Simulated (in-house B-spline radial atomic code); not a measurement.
# Hg³⁸⁺: excited configurations in jj coupling

How much energy does it take to promote electrons of Hg³⁸⁺ to other shells? Each configuration is solved by itself and compared with the reference.

The numbers are computed with in-house B-spline radial atomic code version 1 (Dirac-Hartree-Fock, average of configuration, Fermi nucleus, basis-set limit), except any that are marked as measured or tabulated.

### Step 1. The system

* element: mercury (Z = 80)
* charge: +38
* electrons: 42
* configuration: 1s2 2s2 2p6 3s2 3p6 3d10 4s2 4p6 4d-4 4d+2
* Hamiltonian: Dirac-Coulomb
* nucleus: Fermi, rms radius 5.465 fm

In configurations, a minus sign after the shell means j = l − 1/2 and a plus sign j = l + 1/2; the count of electrons follows.

The run's settings:

```ini
Z = 80
electrons = 42.0
configuration = 1s2 2s2 2p6 3s2 3p6 3d10 4s2 4p6 4d-4 4d+2
hamiltonian = dirac
method = hf
spin_polarised = False
nucleus = fermi
rms_radius = 5.4648
mass_number = 202
atomic_mass = 201.970643604
speed_of_light = 137.035999084
```

From the earlier run of the reference: total energy -18792.209240 hartree. Levels, eight at most:

```csv
orbital,occupation,energy (eV),<r> (bohr)
3p3/2,4,-4508.29,0.1838
3d3/2,4,-4054.38,0.1599
3d5/2,6,-3954.56,0.1648
4s1/2,2,-2268.32,0.3692
4p1/2,2,-2148.21,0.3666
4p3/2,4,-2001.91,0.3902
4d3/2,4,-1810.62,0.3807
4d5/2,2,-1781.14,0.3874
```

### Step 2. Run with 1s2 2s2 2p6 3s2 3p6 3d10 4s2 4p6 4d-3 4d+2 8s1

Changes to the settings of step 1:

```diff
@@ -2,3 +2,3 @@
 electrons = 42.0
-configuration = 1s2 2s2 2p6 3s2 3p6 3d10 4s2 4p6 4d-4 4d+2
+configuration = 1s2 2s2 2p6 3s2 3p6 3d10 4s2 4p6 4d-3 4d+2 8s1
 hamiltonian = dirac
```

The program writes no log. Results of the run, from its result record (rounded, main fields):

```text
{
  "status": "converged",
  "iterations": 8,
  "energy [hartree]": {"total": -18740.778485, "kinetic": 21741.2442852, "nuclear": -44571.0373593, "coulomb": 4383.96190044, "exact_exchange": -294.947311404},
  "breit [hartree]": {"gaunt": 24.99566, "retardation": -2.623422, "frequency_dependence": -0.5001978},
  "qed [hartree]": {"self_energy": 19.02255, "uehling": -3.913309, "wichmann_kroll": 0.1740703},
  "recoil [hartree]": 0.0317696,
  "total_with_corrections [hartree]": -18703.5913575,
  "orbitals [hartree, bohr; first row names the columns]": [
    ["name", "occ", "eps", "<r>"],
    ["1s1/2", 2.0, -3136.8286, 0.016591],
    ["2s1/2", 2.0, -613.03686, 0.069203],
    ["2p1/2", 2.0, -589.67755, 0.056993],
    ["2p3/2", 4.0, -517.9012, 0.065607],
    ["3s1/2", 2.0, -194.51493, 0.17819],
    ["3p1/2", 2.0, -184.17183, 0.16872],
    ["3p3/2", 4.0, -167.7109, 0.18363],
    ["3d3/2", 4.0, -151.02551, 0.15999],
    ["3d5/2", 6.0, -147.41702, 0.16461],
    ["4s1/2", 2.0, -84.905879, 0.36771],
    ["4p1/2", 2.0, -80.355448, 0.365],
    ["4p3/2", 4.0, -75.089194, 0.3882],
    ["4d3/2", 3.0, -68.093044, 0.37793],
    ["4d5/2", 2.0, -67.017071, 0.38473],
    ["8s1/2", 1.0, -15.059099, 1.9468]
  ],
  "sum_r [bohr^k]": {"-1": 557.1877, "1": 10.47221, "2": 6.980782},
  "energy_minus_base [hartree]": 51.4307548,
  "energy_minus_base_with_corrections [hartree]": 51.3938677
}
```

It took 0.64 s on 1 thread, shared host.

energy_minus_base is the energy less that of the reference run.

### Step 3. 1s2 2s2 2p6 3s2 3p6 3d10 4s2 4p6 4d-4 4d+1 7s1

Changes to the settings of step 2:

```diff
@@ -2,3 +2,3 @@
 electrons = 42.0
-configuration = 1s2 2s2 2p6 3s2 3p6 3d10 4s2 4p6 4d-3 4d+2 8s1
+configuration = 1s2 2s2 2p6 3s2 3p6 3d10 4s2 4p6 4d-4 4d+1 7s1
 hamiltonian = dirac
```

Result record:

```text
{
  "status": "converged",
  "iterations": 8,
  "energy [hartree]": {"total": -18747.2152309, "kinetic": 21750.4824602, "nuclear": -44596.7299498, "coulomb": 4396.02312975, "exact_exchange": -296.990871021},
  "breit [hartree]": {"gaunt": 25.02203, "retardation": -2.623997, "frequency_dependence": -0.4993851},
  "qed [hartree]": {"self_energy": 19.02319, "uehling": -3.91394, "wichmann_kroll": 0.1740973},
  "recoil [hartree]": 0.03178267,
  "total_with_corrections [hartree]": -18710.0014519,
  "orbitals [hartree, bohr; first row names the columns]": [
    ["name", "occ", "eps", "<r>"],
    ["1s1/2", 2.0, -3136.5229, 0.016591],
    ["2s1/2", 2.0, -612.75885, 0.069204],
    ["2p1/2", 2.0, -589.44821, 0.056998],
    ["2p3/2", 4.0, -517.58652, 0.065607],
    ["3s1/2", 2.0, -194.26923, 0.1782],
    ["3p1/2", 2.0, -183.94012, 0.16875],
    ["3p3/2", 4.0, -167.45423, 0.18363],
    ["3d3/2", 4.0, -150.84724, 0.15974],
    ["3d5/2", 6.0, -147.12009, 0.16465],
    ["4s1/2", 2.0, -84.694708, 0.36777],
    ["4p1/2", 2.0, -80.3301, 0.36501],
    ["4p3/2", 4.0, -74.789749, 0.38842],
    ["4d3/2", 4.0, -67.904282, 0.37829],
    ["4d5/2", 1.0, -66.79044, 0.38491],
    ["7s1/2", 1.0, -20.415658, 1.4381]
  ],
  "sum_r [bohr^k]": {"-1": 557.5089, "1": 9.958712, "2": 5.060373},
  "energy_minus_base [hartree]": 44.9940089,
  "energy_minus_base_with_corrections [hartree]": 44.9837733
}
```

Wall time 0.66 s (1 thread, shared host).

Radial density 4πr²n(r) and radial functions P(r) = rR(r):

```csv
r (bohr),4πr²n,4d5/2,7s1/2
0.00167,23.37,0.0001,0.1016
0.00254,40.20,0.0003,0.1311
0.00388,64.58,0.0010,0.1612
0.00591,92.65,0.0032,0.1812
0.00901,113.5,0.0103,0.1724
0.0137,114.2,0.0313,0.1084
0.0209,103.5,0.0902,-0.0309
0.0319,119.3,0.2363,-0.2087
0.0487,149.1,0.5347,-0.2728
0.0742,125.2,0.9574,-0.0309
0.113,124.6,1.1446,0.3530
0.172,117.6,0.4107,0.1592
0.263,52.15,-1.1841,-0.4920
0.401,46.45,-1.8134,0.1479
0.611,7.574,-0.8203,0.3900
0.932,0.6525,-0.0925,-0.7650
1.42,1.004,-0.0014,1.0021
2.17,0.1792,0.0000,0.4233
3.30,4.953e-05,0.0000,0.0070
5.03,1.765e-09,0.0000,0.0000
```

Clear maxima of the radial density (full grid of the record): 0.011, 0.049, 0.14, 1.8 bohr.

X-ray form factor of the spherical density:

```csv
sinθ/λ (1/Å),f (electrons)
0,42.000
0.1,41.639
0.2,40.678
0.3,39.379
0.4,37.942
0.6,34.731
0.8,30.950
1,27.133
1.4,20.933
1.8,16.826
2.5,12.496
4,6.660
6,4.329
```

### Step 4. Configuration 1s2 2s2 2p6 3s2 3p6 3d-4 3d+5 4s2 4p6 4d-1 4d+5 6g+1

Changes to the settings of step 3:

```diff
@@ -2,3 +2,3 @@
 electrons = 42.0
-configuration = 1s2 2s2 2p6 3s2 3p6 3d10 4s2 4p6 4d-4 4d+1 7s1
+configuration = 1s2 2s2 2p6 3s2 3p6 3d-4 3d+5 4s2 4p6 4d-1 4d+5 6g+1
 hamiltonian = dirac
```

Result record:

```text
{
  "status": "converged",
  "iterations": 21,
  "energy [hartree]": {"total": -18666.0323136, "kinetic": 21664.5611169, "nuclear": -44368.8398337, "coulomb": 4327.53118688, "exact_exchange": -289.284783785},
  "breit [hartree]": {"gaunt": 24.83584, "retardation": -2.609442, "frequency_dependence": -0.5013144},
  "qed [hartree]": {"self_energy": 19.02851, "uehling": -3.913863, "wichmann_kroll": 0.1740969},
  "recoil [hartree]": 0.03178537,
  "total_with_corrections [hartree]": -18628.9867018,
  "orbitals [hartree, bohr; first row names the columns]": [
    ["name", "occ", "eps", "<r>"],
    ["1s1/2", 2.0, -3139.392, 0.016591],
    ["2s1/2", 2.0, -615.46768, 0.069174],
    ["2p1/2", 2.0, -592.10236, 0.056967],
    ["2p3/2", 4.0, -520.3618, 0.065563],
    ["3s1/2", 2.0, -195.79261, 0.17761],
    ["3p1/2", 2.0, -185.59958, 0.16801],
    ["3p3/2", 4.0, -168.86058, 0.18297],
    ["3d3/2", 4.0, -152.50927, 0.15914],
    ["3d5/2", 5.0, -141.03291, 0.15375],
    ["4s1/2", 2.0, -85.101723, 0.36587],
    ["4p1/2", 2.0, -80.151768, 0.36305],
    ["4p3/2", 4.0, -75.471404, 0.38572],
    ["4d3/2", 1.0, -68.196252, 0.3751],
    ["4d5/2", 5.0, -75.301385, 0.39162],
    ["6g9/2", 1.0, -21.890651, 1.0701]
  ],
  "sum_r [bohr^k]": {"-1": 554.6603, "1": 9.780198, "2": 4.172552},
  "energy_minus_base [hartree]": 126.176926,
  "energy_minus_base_with_corrections [hartree]": 125.998523
}
```

It took 1.4 s on 1 thread, shared host.

### Step 5. Run with 1s2 2s2 2p6 3s2 3p6 3d-4 3d+5 4s2 4p6 4d+6 7s1

Changes to the settings of step 4:

```diff
@@ -2,3 +2,3 @@
 electrons = 42.0
-configuration = 1s2 2s2 2p6 3s2 3p6 3d-4 3d+5 4s2 4p6 4d-1 4d+5 6g+1
+configuration = 1s2 2s2 2p6 3s2 3p6 3d-4 3d+5 4s2 4p6 4d+6 7s1
 hamiltonian = dirac
```

Result record:

```text
{
  "status": "converged",
  "iterations": 8,
  "energy [hartree]": {"total": -18663.4079928, "kinetic": 21661.891367, "nuclear": -44352.1240467, "coulomb": 4318.53388361, "exact_exchange": -291.70919671},
  "breit [hartree]": {"gaunt": 24.83343, "retardation": -2.610669, "frequency_dependence": -0.5022992},
  "qed [hartree]": {"self_energy": 19.04072, "uehling": -3.915788, "wichmann_kroll": 0.1741793},
  "recoil [hartree]": 0.03176921,
  "total_with_corrections [hartree]": -18626.3566535,
  "orbitals [hartree, bohr; first row names the columns]": [
    ["name", "occ", "eps", "<r>"],
    ["1s1/2", 2.0, -3139.6491, 0.016591],
    ["2s1/2", 2.0, -615.74753, 0.069174],
    ["2p1/2", 2.0, -592.31814, 0.056964],
    ["2p3/2", 4.0, -520.67052, 0.065566],
    ["3s1/2", 2.0, -196.09296, 0.17761],
    ["3p1/2", 2.0, -185.87523, 0.168],
    ["3p3/2", 4.0, -169.16593, 0.183],
    ["3d3/2", 4.0, -152.7263, 0.15919],
    ["3d5/2", 5.0, -149.42978, 0.16437],
    ["4s1/2", 2.0, -85.393139, 0.3657],
    ["4p1/2", 2.0, -80.249713, 0.363],
    ["4p3/2", 4.0, -75.838664, 0.38545],
    ["4d5/2", 6.0, -67.450751, 0.38104],
    ["7s1/2", 1.0, -20.47257, 1.4343]
  ],
  "sum_r [bohr^k]": {"-1": 554.4514, "1": 10.1493, "2": 5.169975},
  "energy_minus_base [hartree]": 128.801247,
  "energy_minus_base_with_corrections [hartree]": 128.628572
}
```

It took 0.57 s on 1 thread, shared host.

### Step 6. Configuration 1s2 2s2 2p6 3s2 3p6 3d-4 3d+5 4s2 4p6 4d-3 4d+3 6s1

Changes to the settings of step 5:

```diff
@@ -2,3 +2,3 @@
 electrons = 42.0
-configuration = 1s2 2s2 2p6 3s2 3p6 3d-4 3d+5 4s2 4p6 4d+6 7s1
+configuration = 1s2 2s2 2p6 3s2 3p6 3d-4 3d+5 4s2 4p6 4d-3 4d+3 6s1
 hamiltonian = dirac
```

Result record:

```text
{
  "status": "converged",
  "iterations": 8,
  "energy [hartree]": {"total": -18675.4648593, "kinetic": 21681.7347906, "nuclear": -44401.6542674, "coulomb": 4333.13563326, "exact_exchange": -288.681015754},
  "breit [hartree]": {"gaunt": 24.89629, "retardation": -2.612348, "frequency_dependence": -0.4998269},
  "qed [hartree]": {"self_energy": 19.03906, "uehling": -3.916996, "wichmann_kroll": 0.1742309},
  "recoil [hartree]": 0.03179027,
  "total_with_corrections [hartree]": -18638.352653,
  "orbitals [hartree, bohr; first row names the columns]": [
    ["name", "occ", "eps", "<r>"],
    ["1s1/2", 2.0, -3139.0596, 0.016591],
    ["2s1/2", 2.0, -615.22986, 0.069177],
    ["2p1/2", 2.0, -591.95248, 0.056979],
    ["2p3/2", 4.0, -520.04344, 0.065566],
    ["3s1/2", 2.0, -195.65986, 0.17764],
    ["3p1/2", 2.0, -185.48706, 0.16809],
    ["3p3/2", 4.0, -168.70042, 0.18297],
    ["3d3/2", 4.0, -152.4992, 0.15913],
    ["3d5/2", 5.0, -148.8541, 0.16349],
    ["4s1/2", 2.0, -85.047106, 0.36587],
    ["4p1/2", 2.0, -80.466355, 0.36296],
    ["4p3/2", 4.0, -75.226112, 0.38605],
    ["4d3/2", 3.0, -68.178797, 0.37521],
    ["4d5/2", 3.0, -67.052489, 0.38249],
    ["6s1/2", 1.0, -29.364603, 1.0031]
  ],
  "sum_r [bohr^k]": {"-1": 555.0705, "1": 9.703139, "2": 3.987278},
  "energy_minus_base [hartree]": 116.744381,
  "energy_minus_base_with_corrections [hartree]": 116.632572
}
```

Run time: 0.63 s. Hardware: 1 thread, shared host.

### Step 7. Run with 1s2 2s2 2p6 3s2 3p6 3d10 4s2 4p6 4d-2 4d+4

Changes to the settings of step 6:

```diff
@@ -2,3 +2,3 @@
 electrons = 42.0
-configuration = 1s2 2s2 2p6 3s2 3p6 3d-4 3d+5 4s2 4p6 4d-3 4d+3 6s1
+configuration = 1s2 2s2 2p6 3s2 3p6 3d10 4s2 4p6 4d-2 4d+4
 hamiltonian = dirac
```

Result record:

```text
{
  "status": "converged",
  "iterations": 8,
  "energy [hartree]": {"total": -18790.1508871, "kinetic": 21786.4563729, "nuclear": -44742.6521542, "coulomb": 4463.55727767, "exact_exchange": -297.512383471},
  "breit [hartree]": {"gaunt": 25.00857, "retardation": -2.630588, "frequency_dependence": -0.5010068},
  "qed [hartree]": {"self_energy": 19.0169, "uehling": -3.911469, "wichmann_kroll": 0.1739904},
  "recoil [hartree]": 0.0317711,
  "total_with_corrections [hartree]": -18752.9627218,
  "orbitals [hartree, bohr; first row names the columns]": [
    ["name", "occ", "eps", "<r>"],
    ["1s1/2", 2.0, -3134.6288, 0.016591],
    ["2s1/2", 2.0, -610.83902, 0.06921],
    ["2p1/2", 2.0, -587.39628, 0.056993],
    ["2p3/2", 4.0, -515.75329, 0.065618],
    ["3s1/2", 2.0, -192.53875, 0.17833],
    ["3p1/2", 2.0, -182.1562, 0.16884],
    ["3p3/2", 4.0, -165.76586, 0.18386],
    ["3d3/2", 4.0, -148.92522, 0.16022],
    ["3d5/2", 6.0, -145.4925, 0.16477],
    ["4s1/2", 2.0, -83.396074, 0.36917],
    ["4p1/2", 2.0, -78.606616, 0.36672],
    ["4p3/2", 4.0, -73.780021, 0.3899],
    ["4d3/2", 2.0, -66.525927, 0.38034],
    ["4d5/2", 4.0, -65.519504, 0.38719]
  ],
  "sum_r [bohr^k]": {"-1": 559.3329, "1": 8.948144, "2": 2.962205},
  "energy_minus_base [hartree]": 2.05835271,
  "energy_minus_base_with_corrections [hartree]": 2.0225034
}
```

It took 0.5 s on 1 thread, shared host.

### Step 8. 1s2 2s2 2p6 3s2 3p6 3d10 4s2 4p6 4d+6

Changes to the settings of step 7:

```diff
@@ -2,3 +2,3 @@
 electrons = 42.0
-configuration = 1s2 2s2 2p6 3s2 3p6 3d10 4s2 4p6 4d-2 4d+4
+configuration = 1s2 2s2 2p6 3s2 3p6 3d10 4s2 4p6 4d+6
 hamiltonian = dirac
```

Result record:

```text
{
  "status": "converged",
  "iterations": 8,
  "energy [hartree]": {"total": -18788.246633, "kinetic": 21780.4460669, "nuclear": -44731.7901324, "coulomb": 4464.06848441, "exact_exchange": -300.971051797},
  "breit [hartree]": {"gaunt": 24.97847, "retardation": -2.630503, "frequency_dependence": -0.5024678},
  "qed [hartree]": {"self_energy": 19.02224, "uehling": -3.911544, "wichmann_kroll": 0.1739936},
  "recoil [hartree]": 0.03176832,
  "total_with_corrections [hartree]": -18751.0846743,
  "orbitals [hartree, bohr; first row names the columns]": [
    ["name", "occ", "eps", "<r>"],
    ["1s1/2", 2.0, -3134.7665, 0.016591],
    ["2s1/2", 2.0, -610.94624, 0.069208],
    ["2p1/2", 2.0, -587.40011, 0.056983],
    ["2p3/2", 4.0, -515.92869, 0.065619],
    ["3s1/2", 2.0, -192.60737, 0.17831],
    ["3p1/2", 2.0, -182.19132, 0.16879],
    ["3p3/2", 4.0, -165.85331, 0.18389],
    ["3d3/2", 4.0, -148.85296, 0.16028],
    ["3d5/2", 6.0, -145.65594, 0.16447],
    ["4s1/2", 2.0, -83.431858, 0.36909],
    ["4p1/2", 2.0, -78.266658, 0.36681],
    ["4p3/2", 4.0, -73.990291, 0.3896],
    ["4d5/2", 6.0, -65.582061, 0.38723]
  ],
  "sum_r [bohr^k]": {"-1": 559.1971, "1": 8.959299, "2": 2.971747},
  "energy_minus_base [hartree]": 3.96260686,
  "energy_minus_base_with_corrections [hartree]": 3.90055089
}
```

Run time: 0.47 s. Hardware: 1 thread, shared host.

### Step 9. Run with 1s2 2s2 2p6 3s2 3p6 3d10 4s2 4p6 4d-3 4d+3

Changes to the settings of step 8:

```diff
@@ -2,3 +2,3 @@
 electrons = 42.0
-configuration = 1s2 2s2 2p6 3s2 3p6 3d10 4s2 4p6 4d+6
+configuration = 1s2 2s2 2p6 3s2 3p6 3d10 4s2 4p6 4d-3 4d+3
 hamiltonian = dirac
```

Result record:

```text
{
  "status": "converged",
  "iterations": 8,
  "energy [hartree]": {"total": -18791.1608106, "kinetic": 21789.5180432, "nuclear": -44748.1684963, "coulomb": 4465.20824608, "exact_exchange": -297.718603576},
  "breit [hartree]": {"gaunt": 25.02724, "retardation": -2.630634, "frequency_dependence": -0.5002728},
  "qed [hartree]": {"self_energy": 19.01422, "uehling": -3.911431, "wichmann_kroll": 0.1739888},
  "recoil [hartree]": 0.0317725,
  "total_with_corrections [hartree]": -18753.9559232,
  "orbitals [hartree, bohr; first row names the columns]": [
    ["name", "occ", "eps", "<r>"],
    ["1s1/2", 2.0, -3134.5589, 0.016591],
    ["2s1/2", 2.0, -610.78436, 0.069211],
    ["2p1/2", 2.0, -587.39324, 0.056998],
    ["2p3/2", 4.0, -515.66458, 0.065618],
    ["3s1/2", 2.0, -192.50367, 0.17834],
    ["3p1/2", 2.0, -182.13785, 0.16886],
    ["3p3/2", 4.0, -165.7214, 0.18385],
    ["3d3/2", 4.0, -148.96058, 0.1602],
    ["3d5/2", 6.0, -145.41026, 0.1648],
    ["4s1/2", 2.0, -83.377804, 0.36921],
    ["4p1/2", 2.0, -78.776134, 0.36667],
    ["4p3/2", 4.0, -73.674557, 0.39005],
    ["4d3/2", 3.0, -66.532751, 0.38038],
    ["4d5/2", 3.0, -65.487667, 0.38728]
  ],
  "sum_r [bohr^k]": {"-1": 559.4019, "1": 8.942436, "2": 2.957316},
  "energy_minus_base [hartree]": 1.04842917,
  "energy_minus_base_with_corrections [hartree]": 1.02930199
}
```

It took 0.51 s on 1 thread, shared host.

### Step 10. The excitation energies

| net move | configuration | energy above the reference (eV) | with Breit, QED, recoil (eV) | largest <r> (bohr) |
| --- | --- | --- | --- | --- |
| 4d3/2 → 4d5/2 | 1s2 2s2 2p6 3s2 3p6 3d10 4s2 4p6 4d-3 4d+3 | 28.529 | 28.009 | 0.390 |
| 2×4d3/2 → 2×4d5/2 | 1s2 2s2 2p6 3s2 3p6 3d10 4s2 4p6 4d-2 4d+4 | 56.011 | 55.035 | 0.390 |
| 4×4d3/2 → 4×4d5/2 | 1s2 2s2 2p6 3s2 3p6 3d10 4s2 4p6 4d+6 | 107.83 | 106.14 | 0.390 |
| 4d5/2 → 7s | 1s2 2s2 2p6 3s2 3p6 3d10 4s2 4p6 4d-4 4d+1 7s1 | 1224.35 | 1224.07 | 1.44 |
| 4d3/2 → 8s | 1s2 2s2 2p6 3s2 3p6 3d10 4s2 4p6 4d-3 4d+2 8s1 | 1399.50 | 1398.50 | 1.95 |
| 3d5/2, 4d3/2 → 4d5/2, 6s | 1s2 2s2 2p6 3s2 3p6 3d-4 3d+5 4s2 4p6 4d-3 4d+3 6s1 | 3176.78 | 3173.73 | 1.00 |
| 3d5/2, 3×4d3/2 → 3×4d5/2, 6g9/2 | 1s2 2s2 2p6 3s2 3p6 3d-4 3d+5 4s2 4p6 4d-1 4d+5 6g+1 | 3433.45 | 3428.59 | 1.07 |
| 3d5/2, 4×4d3/2 → 4×4d5/2, 7s | 1s2 2s2 2p6 3s2 3p6 3d-4 3d+5 4s2 4p6 4d+6 7s1 | 3504.86 | 3500.16 | 1.43 |

What this shows: The energies run from 28.529 eV (4d3/2 → 4d5/2) to 3504.86 eV (3d5/2, 4×4d3/2 → 4×4d5/2, 7s). Koopmans' estimate of the ionisation threshold is 1781.14 eV; 3 configurations exceed it by over 2 % and could autoionise. Two partly filled shells share a symmetry and can mix in the average, which may lower the energy, for: 3d5/2, 4d3/2 → 4d5/2, 6s; 3d5/2, 3×4d3/2 → 3×4d5/2, 6g9/2. These are averages over configurations, without correlation, not spectroscopic levels.
